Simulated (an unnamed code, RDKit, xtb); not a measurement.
# Isomers of C2H5F2Ga, a sample narrowed down

A sample of isomers of C2H5F2Ga is drawn. Aim: find which of them has the lowest free energy at 298.15 K, then its properties. The sample is small against all isomers, and the most stable one of this formula need not be in it.

Plan: many cheap relaxations first (GFN2-xTB), then density-functional screening, relaxation at B3LYP/def2-SVP, vibrations (at GFN2-xTB) and a final energy. The numbers are computed, not measured.

**1. Candidates**

Isomers were taken from a list of plausible structures; this is a sample, not all of them. That gives 3 candidates.

| label | SMILES | spin |
| --- | --- | --- |
| c046 | F[CH2][GaH][CH2]F | singlet |
| c261 | [CH3][Ga]([F])[CH2]F | singlet |
| c645 | [CH3][GaH][CH](F)F | singlet |

Candidates are built by distance geometry, with a force field where one applies, in up to four conformers (letters a to d).

**2. Search with GFN2-xTB**

All 9 starts are relaxed the same way. One of them, c046a (taken from a list of positional isomers, embedded by distance geometry and UFF), in full:

Contents of start.xyz:

```xyz
10
c046a
C     -0.428209     1.627752    -0.062435
C     -0.974540    -1.377990     0.816162
F      0.959234     1.438557    -0.066619
F     -1.625042    -0.984446     1.924266
Ga    -0.507204    -0.259373    -0.780335
H     -0.645178     2.559813    -0.682812
H     -0.794997     1.854735     0.993183
H     -1.581803    -0.098516    -1.067882
H     -1.300894    -2.427524     0.546780
H      0.131445    -1.373447     0.986867
```

Run with:

```bash
$ xtb start.xyz --gfn 2 --opt
```

Output (excerpt; [...] marks lines left out):

```text
* xtb version 6.7.1
[...]
          :  # basis functions                  31          :
[...]
          :  # electrons                        30          :
[...]
          :  Hamiltonian                  GFN2-xTB          :
[...]
          :  net charge                          0          :
          :  unpaired electrons                  0          :
[...]
   *** convergence criteria satisfied after 13 iterations ***
[...]
   *** GEOMETRY OPTIMIZATION CONVERGED AFTER 68 ITERATIONS ***
[...]
   *** convergence criteria satisfied after 3 iterations ***
[...]
         ::                     SUMMARY                     ::
         :::::::::::::::::::::::::::::::::::::::::::::::::::::
         :: total energy             -17.447711997736 Eh    ::
         :: gradient norm              0.000365895944 Eh/a0 ::
         :: HOMO-LUMO gap              4.303706601452 eV    ::
         ::.................................................::
         :: SCC energy               -17.535272789480 Eh    ::
         :: -> isotropic ES            0.031338388022 Eh    ::
         :: -> anisotropic ES          0.000946412092 Eh    ::
         :: -> anisotropic XC         -0.002532928882 Eh    ::
         :: -> dispersion             -0.004417570280 Eh    ::
         :: repulsion energy           0.087560791744 Eh    ::
         :: add. restraining           0.000000000000 Eh    ::
         :: total charge               0.000000000000 e     ::
         :::::::::::::::::::::::::::::::::::::::::::::::::::::
[...]
        15        2.0000           -0.4041184             -10.9966 (HOMO)
        16                         -0.2459601              -6.6929 (LUMO)
[...]
     #   Z          covCN         q      C6AA      α(0)
     1   6 C        3.474     0.007    22.482     7.103
     2   6 C        3.481     0.018    22.166     7.035
     3   9 F        0.910    -0.219    11.429     3.994
     4   9 F        0.906    -0.215    11.387     3.987
     5  31 Ga       2.851     0.144   215.071    32.888
     6   1 H        0.924     0.073     2.055     2.242
     7   1 H        0.924     0.073     2.055     2.242
     8   1 H        0.897    -0.039     3.837     3.065
     9   1 H        0.924     0.079     1.990     2.206
    10   1 H        0.924     0.079     1.993     2.208
[...]
     #   Z sym  total        # sym  WBO       # sym  WBO       # sym  WBO
 ---------------------------------------------------------------------------
     1   6 C    3.779 --     6 H    0.944     7 H    0.943     3 F    0.874
                             5 Ga   0.781     8 H    0.118     2 C    0.107
     2   6 C    3.791 --     9 H    0.937    10 H    0.937     4 F    0.879
                             5 Ga   0.809     8 H    0.116     1 C    0.107
     3   9 F    1.133 --     1 C    0.874     5 Ga   0.232
     4   9 F    1.136 --     2 C    0.879     5 Ga   0.223
     5  31 Ga   2.958 --     2 C    0.809     1 C    0.781     8 H    0.753
                             3 F    0.232     4 F    0.223
     6   1 H    0.995 --     1 C    0.944
     7   1 H    0.995 --     1 C    0.943
     8   1 H    0.998 --     5 Ga   0.753     1 C    0.118     2 C    0.116
     9   1 H    0.994 --     2 C    0.937
    10   1 H    0.994 --     2 C    0.937
[...]
molecular dipole:
                 x           y           z       tot (Debye)
 q only:        0.098       0.593      -0.128
   full:        0.189       0.692      -0.107       1.843
molecular quadrupole (traceless):
[...]
          | TOTAL ENERGY              -17.447711997736 Eh   |
          | GRADIENT NORM               0.000365895944 Eh/α |
          | HOMO-LUMO GAP               4.303706601452 eV   |
           -------------------------------------------------
[...]
```

**3. The minima found**

9 of the 9 relaxations converged; 4 ended on a minimum already found. 5 distinct structures remain:

| label | start | SMILES after | spin | energy (kcal/mol) |
| --- | --- | --- | --- | --- |
| c261c | drawn | [CH3][Ga]([F])[CH2]F | singlet | 0.0 |
| c261d | drawn | [CH3][Ga]([F])[CH2]F | singlet | 0.0 |
| c645c | drawn | [CH3][GaH][CH](F)F | singlet | 47.7 |
| c645b | drawn | [CH3][GaH][CH](F)F | singlet | 47.9 |
| c046a | drawn | F[CH2][GaH][CH2]F | singlet | 55.3 |

**4. Single points on the low minima**

A choice of the minima (the low ones first, few conformers of a pattern, up to a cap) and the lowest that fell apart get a single point at r2SCAN-D4/def2-SVP on the tight-binding geometry, and one at HF/STO-3G for comparison. The lowest singlets are also tried as triplets at the same geometry (label ending in t). The first, c261c:

Contents of input.yaml:

```yaml
crystal:
  periodic: [false, false, false]
  atoms:
    - {symbol: C, position_ang: [-1.631343, 0.877113, 0.254216]}
    - {symbol: C, position_ang: [-2.461185, -1.747454, 2.892047]}
    - {symbol: F, position_ang: [0.396926, -0.843932, 2.089616]}
    - {symbol: F, position_ang: [-3.695733, -1.107334, 2.845568]}
    - {symbol: Ga, position_ang: [-1.298798, -0.552270, 1.671258]}
    - {symbol: H, position_ang: [-0.915005, 1.683858, 0.415874]}
    - {symbol: H, position_ang: [-2.649043, 1.257498, 0.323854]}
    - {symbol: H, position_ang: [-1.468209, 0.452531, -0.736927]}
    - {symbol: H, position_ang: [-2.622293, -2.777912, 2.560972]}
    - {symbol: H, position_ang: [-2.127752, -1.740465, 3.935496]}
basis:
  gaussian:
    orbitals: def2-SVP
hamiltonian:
  xc: {name: r2SCAN}
  dispersion: d4
output: {orbitals: {seedname: orbitals}}
scf:
  lower_state_search: "off"
```

Run with:

```bash
$ dft run input.yaml --threads 2 --pin off --max-ram 5220MiB --events-out events.jsonl --progress --plain --runs-dir runs
```

Output (excerpt; [...] marks lines left out):

```text
Warning: RAYON_NUM_THREADS=2 ignored (pool sized by the plan → 2); use --threads N
Functional definition: r2SCAN
  name "r2SCAN"
[...]
1257 factors; their error is unknown
[...]
mean field -59951.64467875 eV, -2203.1823052599 hartree, gradient 5.3e-6 eV, S^2 0.000000; 0 other end points of the search recorded, 0 dependent functions left out
reference -59951.64469047 eV, -2203.1823056904 hartree; 33, 33 occupied and 80, 80 virtual orbitals, 1257 factors
Total energy: -59951.68512992 eV, -2203.1837918128 hartree
Checks for a lower state left out: stability, starts, cluster_reference, orbital_swaps, neighbouring_geometries, increment
```

It took 6 s on 2 threads of AMD EPYC (Zen 3), shared host; peak memory 0.15 GiB.

Relative energies in kcal/mol, each column from its lowest structure that stays in one piece:

| label | SMILES | spin | GFN2-xTB | HF/STO-3G | r2SCAN-D4/def2-SVP |
| --- | --- | --- | --- | --- | --- |
| c261c | [CH3][Ga]([F])[CH2]F | singlet | 0.0 | 0.0 | 0.0 |
| c261d | [CH3][Ga]([F])[CH2]F | singlet | 0.0 | 0.5 | 0.2 |
| c645b | [CH3][GaH][CH](F)F | singlet | 47.9 | 20.6 | 42.0 |
| c645c | [CH3][GaH][CH](F)F | singlet | 47.7 | 21.0 | 42.5 |
| c261ct | [CH3][Ga]([F])[CH2]F | triplet | – | – | 108.3 |
| c645bt | [CH3][GaH][CH](F)F | triplet | – | – | 146.8 |

**5. Refinement at B3LYP/def2-SVP**

3 candidates are relaxed at B3LYP/def2-SVP (chosen among the lowest in one piece, one conformer a pattern, with other spins of them). The first, c261c:

Changes to input.yaml since step 4:

```diff
@@ -14,9 +14,6 @@
 basis:
-  gaussian:
-    orbitals: def2-SVP
-hamiltonian:
-  xc: {name: r2SCAN}
-  dispersion: d4
-output: {orbitals: {seedname: orbitals}}
-scf:
-  lower_state_search: "off"
+  gaussian: {orbitals: def2-SVP}
+total_charge: 0
+hamiltonian: {xc: {name: B3LYP}}
+scf: {lower_state_search: off}
+relax: {f_tol: 0.006}
```

Run with:

```bash
$ dft run input.yaml --threads 2 --pin off --max-ram 5220MiB --events-out events.jsonl --progress --plain --runs-dir runs
```

Output (excerpt; [...] marks lines left out):

```text
Warning: RAYON_NUM_THREADS=2 ignored (pool sized by the plan → 2); use --threads N
[...]
Functional definition: B3LYP
  name "B3LYP"
[...]
1213 factors; integrals over basis functions are off by at most 4.0e-4 eV
[...]
mean field -59956.94287674 eV, -2203.3770104447 hartree, gradient 2.3e-6 eV, S^2 0.000000; 0 other end points of the search recorded, 0 dependent functions left out
[...]
reference -59956.94312652 eV, -2203.3770196240 hartree; 33, 33 occupied and 80, 80 virtual orbitals, 1213 factors
relax step   1: F+E_penalty+E_count = -59956.94287674 eV  Δ(F+E_penalty+E_count) = +0.000e0 eV  max|allowed force component| = 9.886e-1 eV/Å  Δτ_max = 0.0000 Å  (15 SCF iters, accepted)
[...]
relax step   6: F+E_penalty+E_count = -59957.10245087 eV  Δ(F+E_penalty+E_count) = -2.417e-3 eV  max|allowed force component| = 5.337e-2 eV/Å  Δτ_max = 0.0661 Å  (18 SCF iters, accepted)
[...]
Atom 1 at    -2.488864    -1.623689     2.878514 Å, force     0.000328    -0.000471     0.000172 eV/Å
Atom 2 at     0.376459    -1.105565     1.793189 Å, force    -0.000871     0.000128    -0.000076 eV/Å
Atom 3 at    -3.812439    -1.214697     2.758624 Å, force     0.000042     0.000231    -0.000208 eV/Å
Atom 4 at    -1.316156    -0.585527     1.645613 Å, force     0.000550     0.000225     0.000199 eV/Å
Atom 5 at    -1.030571     1.728411     0.618355 Å, force    -0.000548    -0.000572    -0.000307 eV/Å
Atom 6 at    -2.691723     1.134445     0.290592 Å, force     0.000668    -0.000240     0.000046 eV/Å
Atom 7 at    -1.298266     0.512451    -0.653138 Å, force    -0.000341     0.000456     0.000618 eV/Å
Atom 8 at    -2.419752    -2.703562     2.653676 Å, force    -0.000104    -0.000025     0.000109 eV/Å
Atom 9 at    -2.159378    -1.488356     3.924737 Å, force    -0.000054    -0.000044    -0.000006 eV/Å
Dipole moment:    -0.172944     0.117832    -0.076367 e Å
Checks for a lower state left out: stability, starts, cluster_reference, orbital_swaps, neighbouring_geometries, increment
```

Wall time 2.8 min (2 threads of AMD EPYC (Zen 3), shared host); peak memory 0.25 GiB.

Energy change by step (eV): 0.0000, -0.1204, -0.1503, -0.1551, -0.1572, -0.1596, -0.1442, -0.1603, -0.1606, -0.1606, -0.1608, -0.1608, -0.1609, -0.1609, -0.1609, -0.1609, -0.1608, -0.1610, -0.1610, -0.1610, -0.1610, -0.1610.

After the run. Bond lengths: C2–F4 1.391 Å, C1–Ga5 1.963 Å, C2–Ga5 1.993 Å, F3–Ga5 1.777 Å, C1–H6 1.102 Å, C1–H7 1.099 Å, C1–H8 1.102 Å, C2–H9 1.105 Å, C2–H10 1.105 Å. Some angles: F4–C2–Ga5 110.7°, C1–Ga5–C2 134.1°, C1–Ga5–F3 115.0°, C2–Ga5–F3 110.9°, F4–C2–H9 109.2°, F4–C2–H10 109.2°, Ga5–C2–H9 110.3°, Ga5–C2–H10 110.3°, Ga5–C1–H6 109.2°, Ga5–C1–H7 112.1°.

**6. After refinement**

| label | spin | r2SCAN-D4/def2-SVP (kcal/mol) | B3LYP/def2-SVP, relaxed (kcal/mol) | time | note |
| --- | --- | --- | --- | --- | --- |
| c261c | singlet | 0.0 | 0.0 | 2.8 min |  |
| c645b | singlet | 42.0 | 36.9 | 2.3 min |  |
| c261ct | triplet | 108.3 | 61.2 | 6.9 min | fell apart ([CH2]F.[CH3][Ga][F]) |

c261c: Bond lengths: C2–F4 1.391 Å, C1–Ga5 1.963 Å, C2–Ga5 1.993 Å, F3–Ga5 1.777 Å, C1–H6 1.102 Å, C1–H7 1.099 Å, C1–H8 1.102 Å, C2–H9 1.105 Å, C2–H10 1.105 Å. Some angles: F4–C2–Ga5 110.7°, C1–Ga5–C2 134.1°, C1–Ga5–F3 115.0°, C2–Ga5–F3 110.9°, F4–C2–H9 109.2°, F4–C2–H10 109.2°, Ga5–C2–H9 110.3°, Ga5–C2–H10 110.3°, Ga5–C1–H6 109.2°, Ga5–C1–H7 112.1°.

c645b: Bond lengths: C2–F3 1.372 Å, C2–F4 1.383 Å, C1–Ga5 1.974 Å, C2–Ga5 2.029 Å, C1–H6 1.102 Å, C1–H7 1.100 Å, C1–H8 1.104 Å, Ga5–H9 1.578 Å, C2–H10 1.105 Å. Some angles: F3–C2–F4 107.5°, F3–C2–Ga5 110.6°, F4–C2–Ga5 105.5°, C1–Ga5–C2 117.5°, F3–C2–H10 107.1°, F4–C2–H10 106.9°, Ga5–C2–H10 118.7°, C1–Ga5–H9 123.7°, C2–Ga5–H9 118.7°, Ga5–C1–H6 111.1°.

c261ct: Bond lengths: C2–F4 1.329 Å, C1–Ga5 2.052 Å, F3–Ga5 1.797 Å, C1–H6 1.100 Å, C1–H7 1.098 Å, C1–H8 1.099 Å, C2–H9 1.096 Å, C2–H10 1.094 Å. Angles: C1–Ga5–F3 112.9°, F4–C2–H9 114.7°, F4–C2–H10 115.8°, Ga5–C1–H6 106.0°, Ga5–C1–H7 108.9°, Ga5–C1–H8 108.6°, H9–C2–H10 122.2°, H6–C1–H7 111.1°, H6–C1–H8 111.2°, H7–C1–H8 110.8°.

[end of part 1 of 2]
